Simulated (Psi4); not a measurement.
# GeH2Cl (SMILES [Cl][GeH2]): UVV10/def2-TZVPP (density fitting)

What is the vertical doublet–quartet gap of GeH2Cl at UVV10/def2-TZVPP (density fitting)? 

Program for the calculation: Psi4 1.11.

3 further runs of the same task are left out: 1 that didn't finish, 2 set aside as unsound or not needed.

**1. The structure to begin with**

GeH2Cl: 4 atoms, total charge 0, spin state doublet. As SMILES, `[Cl][GeH2]`. The coordinates come from a PBE0-D4/def2-TZVP relaxation.

Bond lengths: Cl1–Ge2 2.156 Å, Ge2–H3 1.546 Å, Ge2–H4 1.546 Å. Angles: Cl1–Ge2–H3 106.8°, Cl1–Ge2–H4 106.8°, H3–Ge2–H4 112.3°.

**2. Energy and one-electron properties at UVV10/def2-TZVPP (density fitting)**

File clgeh2.xyz:

```xyz
4
ClGeH2
Cl    -1.562900     0.305200     0.993500
Ge     0.106700    -0.451100    -0.141600
H      0.072700     0.259600    -1.514200
H      1.383400    -0.113700     0.662300
```

File calc.py:

```python
import psi4

psi4.set_memory(1600000000)
psi4.set_num_threads(1)
psi4.set_output_file('clgeh2.out', False)

with open('clgeh2.xyz') as f:
    atoms = ''.join(f.readlines()[2:])
molecule = psi4.geometry('0 2\n' + atoms + '')

psi4.set_options({
    'basis': 'def2-TZVPP',
    'reference': 'uks',
    'scf_type': 'mem_df',
})

e, wfn = psi4.energy('vv10', return_wfn=True)
psi4.oeprop(wfn, 'LOWDIN_CHARGES', 'ESP_AT_NUCLEI', 'QUADRUPOLE', 'MULTIPOLE(3)', 'NO_OCCUPATIONS')
print(f'total energy {e:.8f} hartree = {e * 27.211386:.5f} eV')
```

The run is started by

```bash
$ python calc.py
```

clgeh2.out:

```text
[...]
  Running in c1 symmetry.
[...]
  Nuclear repulsion =  161.647276263878894
[...]
  Multiplicity = 2
[...]
  Nalpha       = 26
  Nbeta        = 25
[...]
    Number of basis functions: 118
[...]
   @DF-UKS iter   1: -2537.42227559930825   -1.10675e+00   2.80614e-02 DIIS/ADIIS
[...]
   @DF-UKS iter  11: -2539.38945849644915   -3.10092e-08   3.04800e-07 DIIS
[...]
   @S^2 Observed:                7.512191226E-01
[...]
    Orbital Energies [Eh]
    ---------------------
    Alpha Occupied:
       1A   -397.361703     2A   -100.795717     3A    -49.221561
       4A    -43.816816     5A    -43.815829     6A    -43.814560
       7A     -9.176773     8A     -6.991597     9A     -6.985943
      10A     -6.984262    11A     -6.014417    12A     -4.224630
      13A     -4.222117    14A     -4.218647    15A     -1.123010
      16A     -1.121372    17A     -1.118583    18A     -1.118054
      19A     -1.116540    20A     -0.749143    21A     -0.508718
      22A     -0.348107    23A     -0.345976    24A     -0.303860
      25A     -0.279225    26A     -0.202113
    Alpha Virtual:
[...]
  @DF-UKS Final Energy: -2539.38945849644915
   => Energetics <=
    Nuclear Repulsion Energy =            161.6472762638788936
    One-Electron Energy =               -3852.7757224727597531
    Two-Electron Energy =                1260.7099211140359785
    DFT Exchange-Correlation Energy =    -109.1880772045457064
    Empirical Dispersion Energy =           0.0000000000000000
    VV10 Nonlocal Energy =                  0.2171438029415128
    Total Energy =                      -2539.3894584964491514
[...]
 Multipole Moments:
 ------------------------------------------------------------------------------------
     Multipole            Electronic (a.u.)      Nuclear  (a.u.)        Total (a.u.)
 ------------------------------------------------------------------------------------
 L = 1.  Multiply by 2.5417464519 to convert [e a0] to [Debye]
 Dipole X            :          2.1212329           -1.6412928            0.4799401
 Dipole Y            :         -2.5746560            2.3769490           -0.1977070
 Dipole Z            :         -1.7187325            1.3958697           -0.3228628
 Magnitude           :                                                    0.6112863
 L = 2.  Multiply by 1.3450342976 to convert [e a0^2] to [Debye ang]
 Quadrupole XX       :       -146.9772943          123.5275299          -23.4497644
 Quadrupole XY       :         48.8215787          -48.8562963           -0.0347176
[...]
```

Standard output:

```text
total energy -2539.38945850 hartree = -69100.30676 eV
```

It took 28 s on 1 thread of Intel Xeon 6975P-C (Granite Rapids), shared host; peak memory 0.5 GiB.

Atomic charges (e):

```csv
atom,Löwdin
Cl1,+0.102
Ge2,+0.200
H3,-0.151
H4,-0.151
```

**3. The quartet at the same level**

File clgeh2.dat:

```
memory 1600 mb

molecule {
  0 4
  Cl
  Ge 1 R2
  H 2 R3 1 A3
  H 2 R4 3 A4 1 D4

  R2 = 2.155923
  R3 = 1.546053
  A3 = 106.80676
  R4 = 1.545981
  A4 = 112.30224
  D4 = -116.77052
}

set {
  basis     def2-TZVPP
  reference uks
  scf_type  mem_df
}

e, wfn = energy('vv10', return_wfn=True)
oeprop(wfn, 'LOWDIN_CHARGES', 'ESP_AT_NUCLEI', 'QUADRUPOLE', 'MULTIPOLE(3)', 'NO_OCCUPATIONS')
```

The run is started by

```bash
$ psi4 -i clgeh2.dat -o clgeh2.out -n 1
```

clgeh2.out:

```text
[...]
  Running in c1 symmetry.
[...]
  Nuclear repulsion =  161.647306557156270
[...]
  Multiplicity = 4
[...]
  Nalpha       = 27
  Nbeta        = 24
[...]
    Number of basis functions: 118
[...]
   @DF-UKS iter   1: -2536.86580972033107   -5.50288e-01   2.90295e-02 ADIIS/DIIS
[...]
   @DF-UKS iter  12: -2539.16250228414856   -9.02014e-08   8.87693e-07 DIIS
[...]
   @S^2 Observed:                3.753503158E+00
[...]
    Orbital Energies [Eh]
    ---------------------
    Alpha Occupied:
       1A   -397.342323     2A   -100.843913     3A    -49.203989
       4A    -43.798475     5A    -43.798080     6A    -43.797749
       7A     -9.224238     8A     -7.042744     9A     -7.034187
      10A     -7.029914    11A     -5.997779    12A     -4.206100
      13A     -4.205528    14A     -4.204262    15A     -1.106345
      16A     -1.105101    17A     -1.103699    18A     -1.102767
      19A     -1.102231    20A     -0.797042    21A     -0.524414
      22A     -0.384931    23A     -0.375531    24A     -0.338589
      25A     -0.336216    26A     -0.208950    27A     -0.065009
    Alpha Virtual:
[...]
  @DF-UKS Final Energy: -2539.16250228414856
   => Energetics <=
    Nuclear Repulsion Energy =            161.6473065571562699
    One-Electron Energy =               -3852.3270272896857023
    Two-Electron Energy =                1260.4508244113328601
    DFT Exchange-Correlation Energy =    -109.1501921068006169
    Empirical Dispersion Energy =           0.0000000000000000
    VV10 Nonlocal Energy =                  0.2165861438490633
    Total Energy =                      -2539.1625022841485588
[...]
 Multipole Moments:
 ------------------------------------------------------------------------------------
     Multipole            Electronic (a.u.)      Nuclear  (a.u.)        Total (a.u.)
 ------------------------------------------------------------------------------------
 L = 1.  Multiply by 2.5417464519 to convert [e a0] to [Debye]
 Dipole X            :         -1.2072927            1.2948230            0.0875303
 Dipole Y            :          0.6918631           -0.7423072           -0.0504442
 Dipole Z            :          2.6356632           -2.8398223           -0.2041591
 Magnitude           :                                                    0.2277874
 L = 2.  Multiply by 1.3450342976 to convert [e a0^2] to [Debye ang]
 Quadrupole XX       :        -29.3055700            5.7423713          -23.5631987
 Quadrupole XY       :         -2.6300164            3.4573413            0.8273249
[...]
```

Run time: 25 s. Hardware: 1 thread of Intel Xeon 6975P-C (Granite Rapids), shared host; peak memory 0.5 GiB.

Atomic charges (e):

```csv
atom,Löwdin
Cl1,+0.298
Ge2,-0.106
H3,-0.096
H4,-0.096
```

**4. Results**

Level: UVV10/def2-TZVPP (density fitting).

```
                                        quantity           value
                           doublet: total energy  -2539.38946 Eh
                          doublet: dipole moment          1.55 D
     doublet: HOMO energy (highest over α and β)        -5.50 eV
      doublet: LUMO energy (lowest over α and β)        -4.38 eV
                                   doublet: ⟨S²⟩           0.751
                           quartet: total energy  -2539.16250 Eh
                          quartet: dipole moment          0.58 D
     quartet: HOMO energy (highest over α and β)        -1.77 eV
                                   quartet: ⟨S²⟩           3.754
vertical energy of the quartet above the doublet        6.176 eV
```

At this shape the quartet lies 6.18 eV (142 kcal/mol) above the doublet.
